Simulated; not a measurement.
# LaNb2N3: from a guess to a relaxed structure, part 3 of 3

The task: take a trial cell of LaNb2N3 to zero force and stress.

DFT PBE, scalar-relativistic, plane waves, PAW. Earlier steps stand in the parts before.

## Step 4: Coarse relaxation, continued

The end of the coarse run is made exact in the group found at a tolerance of 0.06 Å and reduced to its primitive cell.

The input, input.yaml:

```yaml
crystal:
  lattice:
    - [3.4981011838, 0.0, 0.0]
    - [0.0, 3.4981011838, 0.0]
    - [0.0, 0.0, 6.6107991491]
  atoms:
    - { symbol: La, position: [0.0, 0.0, 0.0] }
    - { symbol: Nb, position: [0.5, 0.5, 0.6694553664] }
    - { symbol: Nb, position: [0.5, 0.5, 0.3305446336] }
    - { symbol: "N", position: [0.0, 0.0, 0.6090982808] }
    - { symbol: "N", position: [0.0, 0.0, 0.3909017192] }
    - { symbol: "N", position: [0.5, 0.5, 0.0] }
basis:
  ecutwfc: 420
kpoints:
  mp_grid: { grid: [6, 6, 4] }
hamiltonian:
  xc: pbe
scf:
  occupations: { method: gaussian, width: 0.1 }
  lower_state_search: "off"
output:
  forces: true
  stress: true
  eigenvalues: true
relax:
  adjacent_minimum: "off"
  f_tol: 0.04
  max_steps: 70
  cell: { stress_tol: 0.4 }
```

Command:

```console
dft run input.yaml --threads 1 --pin off --max-ram 2560MiB --backend cpu --events-out ev --progress --plain --runs-dir out
```

Output, cut to the lines that bear on the results:

```text
[...]
relax step   4: F+E_penalty+E_count = -16507.00654499 eV  Δ(F+E_penalty+E_count) = +3.831e-4 eV  max|allowed force component| = 3.883e-2 eV/Å  Δτ_max = 0.0000 Å  P = -0.235 GPa  Ω = 80.784 Å³  stress off target by 3.78e-1 GPa  SCF on the basis re-selected at this cell (its energy is not [...]
SCF converged after 6 iterations
Free energy (F): -16507.006545 eV
[...]
E sigma→0 (E₀):  -16507.000001 eV
[...]
    - [0.0, 0.0, 6.63136265293782]
  atoms:
    - { symbol: La, position: [7.398208990510186e-35, 1.4337614322694161e-36, 3.2800941248778027e-20] }
    - { symbol: Nb, position: [0.5, 0.5, 0.6706345655471091] }
    - { symbol: Nb, position: [0.5, 0.5, 0.3293654344528909] }
    - { symbol: N, position: [2.0474113252807256e-34, 1.347735746333251e-35, 0.6088428886178285] }
    - { symbol: N, position: [1.8753599534083958e-34, -3.985856781708977e-35, 0.3911571113821714] }
    - { symbol: N, position: [0.5, 0.5, 3.2800941248778027e-20] }
```

Run time: 9.8 s. Hardware: 1 thread of Intel Xeon 6975P-C (Granite Rapids), shared host; peak memory 0.43 GiB.

## Step 5: Full relaxation

The end of the coarse run is made exact in the group found at a tolerance of 0.06 Å and reduced to its primitive cell.

The input, input.yaml:

```yaml
crystal:
  lattice:
    - [3.49028124, 0.0, 0.0]
    - [0.0, 3.49028124, 0.0]
    - [0.0, 0.0, 6.6313626529]
  atoms:
    - { symbol: La, position: [0.0, 0.0, 0.0] }
    - { symbol: Nb, position: [0.5, 0.5, 0.6706345655] }
    - { symbol: Nb, position: [0.5, 0.5, 0.3293654345] }
    - { symbol: "N", position: [0.0, 0.0, 0.6088428886] }
    - { symbol: "N", position: [0.0, 0.0, 0.3911571114] }
    - { symbol: "N", position: [0.5, 0.5, 0.0] }
basis:
  ecutwfc: 420
kpoints:
  mp_grid: { grid: [12, 12, 6] }
hamiltonian:
  xc: pbe
scf:
  occupations: { method: gaussian, width: 0.1 }
output:
  forces: true
  stress: true
  eigenvalues: true
relax:
  adjacent_minimum: "off"
  f_tol: 0.01
  max_steps: 80
  cell: { stress_tol: 0.05 }
```

Command:

```console
dft run input.yaml --threads 1 --pin off --max-ram 2560MiB --backend cpu --events-out ev --progress --plain --runs-dir out
```

Output:

```text
Warning: RAYON_NUM_THREADS=1 ignored (pool sized by the plan → 1); use --threads N
Engine: dft, x86_64-unknown-linux-gnu
Pseudopotentials: kind: paw
Pseudopotential: La, paw, valence charge 11, recommended cutoff 420 eV (normal), La.paw
Pseudopotential: Nb, paw, valence charge 13, recommended cutoff 420 eV (normal), Nb.paw
Pseudopotential: N, paw, valence charge 5, recommended cutoff 420 eV (normal), N.paw
Functional definition: PBE
  parameter kappa = 0.804
  parameter beta = 0.06672455060314922
  exchange = pbe_x(kappa = kappa, mu = beta*pi^2/3)
  correlation = pbe_c(beta = beta)
Crystal: 6 atoms, lattice volume = 80.784 Å³
Basis set: ecut = 420 eV, 1571 PW (Γ), exchange–correlation on 48×48×90 points (8 copies of the dense FFT grid, shifted against one another)
Bands: 32, of which v1, the nominal top of the filled ones, is band 26 counted from 1 (25 counted from 0)
Symmetry: 16 space group operations
Space group: P4/mmm (ITA 123), of the structure as read, at distance tolerance 4.3e-5 Å
k-points: 112 of 864
Non-local potential: La, projectors of the file, l = 0: 3, l = 1: 2, l = 2: 2, l = 3: 3
Non-local potential: Nb, projectors of the file, l = 0: 3, l = 1: 2, l = 2: 2, l = 3: 1
Non-local potential: N, projectors of the file, l = 0: 2, l = 1: 2, l = 2: 1
PAW form: soft (Blöchl's): semilocal exchange-correlation on the pseudo side does not see the compensation charge
PAW one-centre angular grid: La, 590 points (default); XC on 64 Gauss nodes
PAW one-centre angular grid: Nb, 590 points (default); XC on 64 Gauss nodes
PAW one-centre angular grid: N, 110 points (default); XC on 64 Gauss nodes
Initial density: superposition of atomic densities (neutral atoms: chi_scale 0, normalization atom), corrected by the library's trained network
Initial wavefunctions: pseudopotential atomic-orbital guess
Functional: x = pbe(κ = 0.804, μ = 0.2195149727645171), c = pbe(β = 0.06672455060314922)
SCF iter   1: F=—  HF=-16507.057358 eV  |F-HF|=—  |Δ(HF+E_count)|=         —  Δρ=1.80e-2  dr2=4.29e-1  ethr=1.77e-3  ⟨swp⟩=5.4  Hψ=13949  notcnv=0
preconditioner: auto → Kerker (q_TF=auto, 2.535 Å⁻¹)  [metal: Δε(μ)=0.012 eV  Ē_g=9.498 eV  σ=0.100 eV  W_gap=0.07  n_scr=16 (ndim 8)  ℏωp=24.1 eV  f_vac=0.000  D(μ)=3.31/eV (n_scr^D=36)]
SCF iter   2: F=—  HF=-16507.000259 eV  |F-HF|=—  |Δ(HF+E_count)|=   5.71e-2  Δρ=8.71e-3  dr2=1.42e-1  ethr=8.25e-4  ⟨swp⟩=1.7  Hψ=4674  notcnv=0  defer=37
SCF iter   3: F=—  HF=-16506.974719 eV  |F-HF|=—  |Δ(HF+E_count)|=   2.55e-2  Δρ=2.28e-3  dr2=1.15e-2  ethr=2.73e-4  ⟨swp⟩=2.1  Hψ=4913  notcnv=0  defer=37
SCF iter   4: F=—  HF=-16506.972703 eV  |F-HF|=—  |Δ(HF+E_count)|=   2.02e-3  Δρ=8.36e-4  dr2=1.29e-3  ethr=2.21e-5  ⟨swp⟩=2.0  Hψ=5031  notcnv=0  defer=37
SCF iter   5: F=—  HF=-16506.972524 eV  |F-HF|=—  |Δ(HF+E_count)|=   1.79e-4  Δρ=2.60e-4  dr2=1.04e-4  ethr=2.49e-6  ⟨swp⟩=2.0  Hψ=5453  notcnv=0  defer=37
SCF iter   6: F=—  HF=-16506.972512 eV  |F-HF|=—  |Δ(HF+E_count)|=   1.17e-5  Δρ=6.57e-5  dr2=4.91e-6  ethr=2.01e-7  ⟨swp⟩=2.0  Hψ=5561  notcnv=0  defer=37
SCF iter   7: F=—  HF=-16506.972729 eV  |F-HF|=—  |Δ(HF+E_count)|=   2.16e-4  Δρ=1.47e-5  dr2=3.48e-7  ethr=9.45e-9  ⟨swp⟩=2.1  Hψ=6120  notcnv=0  defer=100
SCF iter   8: F=-16506.972729 eV  HF=-16506.972729 eV  |F-HF|=1.23e-9  |Δ(HF+E_count)|=   5.03e-9  Δρ=4.16e-6  dr2=1.49e-8  ethr=1.92e-10  ⟨swp⟩=10.1  Hψ=16202  notcnv=0
SCF 1 converged in 8 iterations: F = -16506.972729 eV  dr2 = 1.49e-8
relax step   1: F+E_penalty+E_count = -16506.97272869 eV  Δ(F+E_penalty+E_count) = +0.000e0 eV  max|allowed force component| = 1.804e-1 eV/Å  Δτ_max = 0.0000 Å  P = -0.064 GPa  Ω = 80.784 Å³  (8 SCF iters, dr2 threshold 1.00e-7 eV, accepted)
Crystal: 6 atoms, lattice volume = 80.403 Å³
Basis set: ecut = 420 eV, 1563 PW (Γ), exchange–correlation on 48×48×90 points (8 copies of the dense FFT grid, shifted against one another)
Initial density: handed on by an earlier stage of this run
Initial wavefunctions: those handed on with the density
iter 1 solved again at ethr=1.77e-5 eV; its pass at ethr=3.10e-3 eV (dr2=9.21e-3 eV) is discarded
SCF iter   1: F=—  HF=-16506.976296 eV  |F-HF|=—  |Δ(HF+E_count)|=         —  Δρ=1.85e-3  dr2=9.43e-3  ethr=1.77e-5  ⟨swp⟩=2.0  Hψ=17543  notcnv=0
preconditioner: auto → Kerker (q_TF=auto, 2.537 Å⁻¹)  [metal: Δε(μ)=0.004 eV  Ē_g=9.452 eV  σ=0.100 eV  W_gap=0.03  n_scr=16 (ndim 8)  ℏωp=24.1 eV  f_vac=0.000  D(μ)=3.83/eV (n_scr^D=38)]
SCF iter   2: F=—  HF=-16506.975382 eV  |F-HF|=—  |Δ(HF+E_count)|=   9.14e-4  Δρ=8.46e-4  dr2=2.81e-3  ethr=1.77e-5  ⟨swp⟩=1.1  Hψ=3611  notcnv=0
SCF iter   3: F=—  HF=-16506.975001 eV  |F-HF|=—  |Δ(HF+E_count)|=   3.81e-4  Δρ=2.03e-4  dr2=1.65e-4  ethr=5.40e-6  ⟨swp⟩=2.0  Hψ=4032  notcnv=0
SCF iter   4: F=—  HF=-16506.975187 eV  |F-HF|=—  |Δ(HF+E_count)|=   1.86e-4  Δρ=1.12e-4  dr2=1.69e-5  ethr=3.17e-7  ⟨swp⟩=2.0  Hψ=4599  notcnv=0
SCF iter   5: F=—  HF=-16506.975184 eV  |F-HF|=—  |Δ(HF+E_count)|=   3.11e-6  Δρ=3.46e-5  dr2=1.48e-6  ethr=3.25e-8  ⟨swp⟩=2.0  Hψ=5606  notcnv=0
SCF iter   6: F=-16506.975184 eV  HF=-16506.975184 eV  |F-HF|=4.47e-9  |Δ(HF+E_count)|=   1.91e-7  Δρ=7.17e-6  dr2=3.99e-8  ethr=1.15e-9  ⟨swp⟩=7.5  Hψ=16949  notcnv=0
SCF 2 converged in 6 iterations: F = -16506.975184 eV  dr2 = 3.99e-8
relax step   2: F+E_penalty+E_count = -16506.97518415 eV  Δ(F+E_penalty+E_count) = -2.455e-3 eV  max|allowed force component| = 1.046e-1 eV/Å  Δτ_max = 0.0044 Å  P = +0.551 GPa  Ω = 80.403 Å³  energy of the carried Pulay correction = +8.083e-4 eV  (6 SCF iters, dr2 threshold 6.00e-7 eV, accepted)
Crystal: 6 atoms, lattice volume = 80.647 Å³
iter 1 solved again at ethr=7.84e-7 eV; its pass at ethr=3.10e-3 eV (dr2=4.08e-4 eV) is discarded
SCF iter   1: F=—  HF=-16506.975221 eV  |F-HF|=—  |Δ(HF+E_count)|=         —  Δρ=6.76e-4  dr2=3.85e-4  ethr=7.84e-7  ⟨swp⟩=2.1  Hψ=19623  notcnv=0
preconditioner: auto → Kerker (q_TF=auto, 2.536 Å⁻¹)  [metal: Δε(μ)=0.001 eV  Ē_g=9.421 eV  σ=0.100 eV  W_gap=0.01  n_scr=16 (ndim 8)  ℏωp=24.1 eV  f_vac=0.000  D(μ)=3.95/eV (n_scr^D=38)]
SCF iter   2: F=—  HF=-16506.975367 eV  |F-HF|=—  |Δ(HF+E_count)|=   1.46e-4  Δρ=3.20e-4  dr2=1.01e-4  ethr=7.41e-7  ⟨swp⟩=2.0  Hψ=4145  notcnv=0
SCF iter   3: F=—  HF=-16506.975348 eV  |F-HF|=—  |Δ(HF+E_count)|=   1.81e-5  Δρ=9.68e-5  dr2=1.58e-5  ethr=1.95e-7  ⟨swp⟩=1.6  Hψ=4546  notcnv=0
SCF iter   4: F=—  HF=-16506.975346 eV  |F-HF|=—  |Δ(HF+E_count)|=   2.48e-6  Δρ=2.60e-5  dr2=1.39e-6  ethr=3.03e-8  ⟨swp⟩=2.4  Hψ=5448  notcnv=0
iter 5 did not close the SCF: its close was put off for the readings that it lacked (scf_convergence_deferred on its scf_iter line)
SCF iter   5: F=-16506.975346 eV  HF=-16506.975346 eV  |F-HF|=2.41e-8  |Δ(HF+E_count)|=   1.80e-7  Δρ=5.52e-6  dr2=4.34e-8  ethr=2.67e-9  ⟨swp⟩=2.0  Hψ=5013  notcnv=0
SCF iter   6: F=-16506.975346 eV  HF=-16506.975346 eV  |F-HF|=2.40e-10  |Δ(HF+E_count)|=   2.85e-9  Δρ=1.47e-6  dr2=1.70e-9  ethr=8.35e-11  ⟨swp⟩=2.2  Hψ=11394  notcnv=0
SCF 3 converged in 6 iterations: F = -16506.975346 eV  dr2 = 1.70e-9
relax step   3: F+E_penalty+E_count = -16506.97534581 eV  Δ(F+E_penalty+E_count) = -1.617e-4 eV  max|allowed force component| = 2.756e-2 eV/Å  Δτ_max = 0.0028 Å  P = -0.115 GPa  Ω = 80.647 Å³  energy of the carried Pulay correction = +2.889e-4 eV  (6 SCF iters, dr2 threshold 6.00e-7 eV, accepted)
[... 12 lines left out ...]
relax step   4: F+E_penalty+E_count = -16506.97551496 eV  Δ(F+E_penalty+E_count) = -1.691e-4 eV  max|allowed force component| = 1.063e-2 eV/Å  Δτ_max = 0.0007 Å  P = -0.004 GPa  Ω = 80.594 Å³  energy of the carried Pulay correction = +4.026e-4 eV  (6 SCF iters, dr2 threshold 4.75e-8 eV, accepted)
[... 11 lines left out ...]
relax step   5: F+E_penalty+E_count = -16506.97552718 eV  Δ(F+E_penalty+E_count) = -1.222e-5 eV  max|allowed force component| = 2.652e-3 eV/Å  Δτ_max = 0.0004 Å  P = +0.003 GPa  Ω = 80.590 Å³  energy of the carried Pulay correction = +4.103e-4 eV  (6 SCF iters, dr2 threshold 7.06e-9 eV, accepted)
[... 11 lines left out ...]
relax step   6: F+E_penalty+E_count = -16506.97505499 eV  Δ(F+E_penalty+E_count) = +4.722e-4 eV  max|allowed force component| = 2.622e-3 eV/Å  Δτ_max = 0.0000 Å  P = -0.006 GPa  Ω = 80.590 Å³  stress off target by 5.02e-2 GPa  SCF on the basis re-selected at this cell (its energy is not comparable with the rows above)  (6 SCF iters)
[... 12 lines left out ...]
relax step   7: F+E_penalty+E_count = -16506.97505927 eV  Δ(F+E_penalty+E_count) = -4.289e-6 eV  max|allowed force component| = 2.035e-4 eV/Å  Δτ_max = 0.0002 Å  P = +0.000 GPa  Ω = 80.587 Å³  energy of the carried Pulay correction = +1.104e-7 eV  (6 SCF iters, dr2 threshold 6.29e-9 eV, accepted)
iter 1 solved again at ethr=4.10e-8 eV; its pass at ethr=3.10e-3 eV (dr2=2.13e-5 eV) is discarded
SCF iter   1: F=—  HF=-16506.974854 eV  |F-HF|=—  |Δ(HF+E_count)|=         —  Δρ=1.02e-5  dr2=5.87e-8  ethr=4.10e-8  ⟨swp⟩=3.9  Hψ=25328  notcnv=0
preconditioner: auto → Kerker (q_TF=auto, 2.536 Å⁻¹)  [metal: Δε(μ)=0.004 eV  Ē_g=9.425 eV  σ=0.100 eV  W_gap=0.02  n_scr=16 (ndim 8)  ℏωp=24.1 eV  f_vac=0.000  D(μ)=3.96/eV (n_scr^D=38)]
SCF iter   2: F=—  HF=-16506.975058 eV  |F-HF|=—  |Δ(HF+E_count)|=   2.04e-4  Δρ=5.55e-6  dr2=2.00e-8  ethr=1.13e-10  ⟨swp⟩=3.0  Hψ=8753  notcnv=0
SCF iter   3: F=—  HF=-16506.975058 eV  |F-HF|=—  |Δ(HF+E_count)|=  8.37e-10  Δρ=3.47e-6  dr2=7.62e-9  ethr=3.84e-11  ⟨swp⟩=1.0  Hψ=3584  notcnv=0
SCF iter   4: F=—  HF=-16506.975058 eV  |F-HF|=—  |Δ(HF+E_count)|=  6.55e-11  Δρ=1.54e-6  dr2=1.37e-9  ethr=1.47e-11  ⟨swp⟩=1.1  Hψ=3603  notcnv=0
SCF iter   5: F=—  HF=-16506.975058 eV  |F-HF|=—  |Δ(HF+E_count)|=  1.75e-10  Δρ=7.61e-7  dr2=3.47e-10  ethr=2.63e-12  ⟨swp⟩=1.4  Hψ=3667  notcnv=0
SCF iter   6: F=—  HF=-16506.975058 eV  |F-HF|=—  |Δ(HF+E_count)|=  3.27e-11  Δρ=5.00e-7  dr2=1.47e-10  ethr=1.00e-12  ⟨swp⟩=1.3  Hψ=3617  notcnv=0
SCF iter   7: F=—  HF=-16506.975058 eV  |F-HF|=—  |Δ(HF+E_count)|=  7.28e-12  Δρ=3.43e-7  dr2=6.96e-11  ethr=1.00e-12  ⟨swp⟩=1.0  Hψ=3584  notcnv=0
SCF iter   8: F=-16506.975058 eV  HF=-16506.975058 eV  |F-HF|=3.64e-12  |Δ(HF+E_count)|=  7.28e-12  Δρ=7.88e-8  dr2=3.81e-12  ethr=1.00e-12  ⟨swp⟩=4.5  Hψ=13269  notcnv=0
SCF 8 converged in 8 iterations: F = -16506.975058 eV  dr2 = 3.81e-12
relax step   8: F+E_penalty+E_count = -16506.97505804 eV  Δ(F+E_penalty+E_count) = +1.239e-6 eV  max|allowed force component| = 1.970e-4 eV/Å  Δτ_max = 0.0000 Å  P = +0.001 GPa  Ω = 80.587 Å³  stress off target by 3.80e-3 GPa  SCF on the basis re-selected at this cell (its energy is not comparable with the rows above)  (8 SCF iters)
basis re-selected at this cell: Δ(F+E_penalty+E_count) = +1.239e-6 eV, ΔP = +0.000 GPa vs the last step (what re-selecting the basis moved, of the pressure what is left beyond the Pulay correction that the steps carried, after the strain that the cell walked since its last selection, with what the two solves' SCF thresholds leave and, on support functions, any second-order correction that the steps lacked; it is no measure of the basis error at this ecutwfc). This SCF's stress stands 3.80e-3 GPa from its target on what of the cell is left free (relax.cell.stress_tol is 5.00e-2 GPa) and its largest allowed force component is 1.97e-4 eV/Å (relax.f_tol is 1.00e-2 eV/Å): within both
SCF converged after 8 iterations
Free energy (F): -16506.975058 eV
Harris-Foulkes:  -16506.975058 eV  (|F-HF|=3.64e-12)
Internal energy: -16506.955248 eV  (E = F + TS)
E sigma→0 (E₀):  -16506.965153 eV
Entropy (-TS):   -0.019810 eV (-3.302 meV/atom)
Fermi energy:    16.384218 eV
--- Per-component energies (eV) ---
  E_band       = -78.062307
  E_kinetic    = 1375.479609
  E_local      = -2227.570907  (includes V_loc(G=0)·N_el)
  E_nonlocal   = 477.681152
  E_hartree    = 717.966317
  E_xc         = -671.053355
  E_vxc        = -803.468209  (∫ρ·V_xc dr)
  E_paw        = -11945.794374  (= ΣΔE_a)
  E_vpaw       = -336.116890  (= ΣTr[D̂ρ^β])
  E_aug_tail   = 0.000281  (compensation charges beyond the density's cutoff)
  E_ewald      = -4233.663971
  E_smearing   = -0.019810  (= −TS)
  E_closure    = 0.000000  (closes the sum)
  Σ components = -16506.975058   (vs F -16506.975058, Δ=0.00e0)
--- Forces (eV/Å), atoms counted from 1 ---
  atom   1  La    -0.00000000     0.00000000     0.00000000
  atom   2  Nb     0.00000000     0.00000000    -0.00019702
  atom   3  Nb    -0.00000000    -0.00000000     0.00019702
  atom   4  N      0.00000000    -0.00000000    -0.00011220
  atom   5  N      0.00000000     0.00000000     0.00011220
  atom   6  N     -0.00000000     0.00000000     0.00000000
  max |Σ_I F_I| component: 1.36e-20 eV/Å
--- Stress (GPa, compression-positive) ---
        0.002671       0.000000       0.000000
        0.000000       0.002671       0.000000
        0.000000       0.000000      -0.003800
  P = ⅓ Tr σ = 0.0005 GPa (0.005 kbar)
--- Band table (eV; the first three rows and the last of 112) ---
  k-point 0: bands = ["-39.2185", "-38.7049", "-16.4851", "-15.4245", "-15.2123", "-15.2123", "-14.8429", "-14.8429", "-13.9016", "-2.9594", "-0.1870", "1.0884", "1.0884", "1.9265", "4.8370", "9.0637", "10.9219", "10.9219", "12.4178", "13.2477", "13.7147", "13.7147", "15.0477", "15.3589", "15.3589", "15.8927", "16.2941", "16.2941", "16.5046", "16.7600", "17.5473", "17.7485"]
  k-point 1: bands = ["-39.2185", "-38.7049", "-16.4654", "-15.4576", "-15.2120", "-15.2120", "-14.8433", "-14.8433", "-13.8892", "-2.9979", "-0.0603", "1.0892", "1.0892", "1.9644", "4.5575", "9.3602", "10.9249", "10.9249", "12.0567", "13.3093", "13.7514", "13.7514", "14.8168", "15.3832", "15.3832", "15.9328", "15.9328", "16.3569", "16.7444", "16.7677", "17.6675", "17.7403"]
  k-point 2: bands = ["-39.2183", "-38.7051", "-16.4225", "-15.5264", "-15.2113", "-15.2113", "-14.8441", "-14.8441", "-13.8654", "-3.0694", "0.2130", "1.0906", "1.0906", "2.0413", "4.0369", "9.8797", "10.9305", "10.9305", "11.5403", "13.4776", "13.8601", "13.8601", "14.4067", "15.2288", "15.2288", "15.6152", "15.6152", "16.7836", "16.9115", "17.1438", "17.7235", "17.9313"]
  k-point 111: bands = ["-39.1978", "-38.6867", "-16.3587", "-15.3571", "-15.3571", "-15.1219", "-14.9700", "-14.9700", "-13.9019", "-2.8520", "-0.3008", "-0.3008", "0.7534", "1.7113", "4.0799", "9.6234", "9.6234", "10.5351", "11.1045", "13.3334", "13.3334", "14.5742", "14.5742", "14.7325", "14.7325", "17.9176", "18.0919", "18.2391", "18.3528", "18.3528", "18.5903", "19.0079"]
--- Relaxed structure (6 steps of the walk, 6 accepted, 2 SCFs on fresh bases) ---
  F+E_penalty+E_count = -16506.97505804 eV   max|allowed force component| = 1.970e-4 eV/Å   (the final SCF, on the basis selected at the relaxed cell)
  cell:  # Å, volume = 80.5865 Å³
    - [3.4835363817312968, -1.2828631062779693e-33, 1.6793844300366145e-32]
    - [-9.718659896045222e-34, 3.4835363817312968, -2.915597968813567e-35]
    - [3.1907478003711123e-32, -5.539492708977625e-35, 6.640819780781372]
  atoms:
    - { symbol: La, position: [-9.671506844936783e-35, 1.9304619855285065e-34, -9.075858750656797e-37] }
    - { symbol: Nb, position: [0.5000000000000001, 0.5000000000000001, 0.6716452001460853] }
    - { symbol: Nb, position: [0.5000000000000001, 0.5000000000000001, 0.32835479985391464] }
    - { symbol: N, position: [1.3437358200271204e-34, 1.3228241586829051e-34, 0.6093234458490852] }
    - { symbol: N, position: [-5.185780132190376e-35, 1.322824158682905e-34, 0.3906765541509152] }
    - { symbol: N, position: [0.5000000000000001, 0.5000000000000001, 1.7105694144590052e-49] }
```

Run time: 71 s. Hardware: 1 thread of Intel Xeon 6975P-C (Granite Rapids), shared host; peak memory 0.56 GiB.

Step by step:

| step | energy from step 1 (eV/cell) | largest force component (eV/Å) | pressure (GPa) | volume (Å³) |
| --- | --- | --- | --- | --- |
| 1 | 0.0000 | 0.1804 | -0.06 | 80.78 |
| 2 | -0.0025 | 0.1046 | 0.55 | 80.40 |
| 3 | -0.0026 | 0.0276 | -0.12 | 80.65 |
| 4 | -0.0028 | 0.0106 | 0.00 | 80.59 |
| 5 | -0.0028 | 0.0027 | 0.00 | 80.59 |
| 6 | -0.0023 | 0.0026 | -0.01 | 80.59 |
| 7 | -0.0023 | 0.0002 | 0.00 | 80.59 |
| 8 | -0.0023 | 0.0002 | 0.00 | 80.59 |

Step 1 is the start. Steps 6, 8 each repeat the geometry before them on a plane-wave basis chosen anew, so the energy can jump there without any move.

|  | before | after | change |
| --- | --- | --- | --- |
| a (Å) | 3.490 | 3.484 | -0.2 % |
| b (Å) | 3.490 | 3.484 | -0.2 % |
| c (Å) | 6.631 | 6.641 | +0.1 % |
| volume (Å³/atom) | 13.46 | 13.43 | -0.2 % |
| shortest distance (Å) | 1.444 | 1.452 | +0.6 % |
| space group (0.01 Å) | P4/mmm | P4/mmm | same |

Forces and stress were held to the start's 16 operations: a distortion of lower symmetry was not tested.

## Step 6: Outcome

This closing draws on all 3 parts. Changes of volume or cell count from the first structure of part 1.

| quantity | value |
| --- | --- |
| symmetry at the end (tolerance 0.05 Å) | space group P4/mmm (No. 123) |
| conventional cell | a = 3.484 Å, b = 3.484 Å, c = 6.641 Å, α = 90.00°, β = 90.00°, γ = 90.00° |
| volume | 13.43 Å³/atom |
| energy over the elements (uncorrected; H, N, O, F and Cl as molecules) | -0.04 eV/atom |
| gap on the mesh | none (metal) |

What this shows: The space group P4/mmm (No. 123) is kept, and the volume per atom shrinks by 29.4 % from the first guess. The formation energy of this structure is too near zero to say whether it is bound against the elements. No finished test with a distortion of lower symmetry is shown, so the end may be a saddle point. The runs treat La without spin-orbit coupling. Other magnetic orders were not searched.
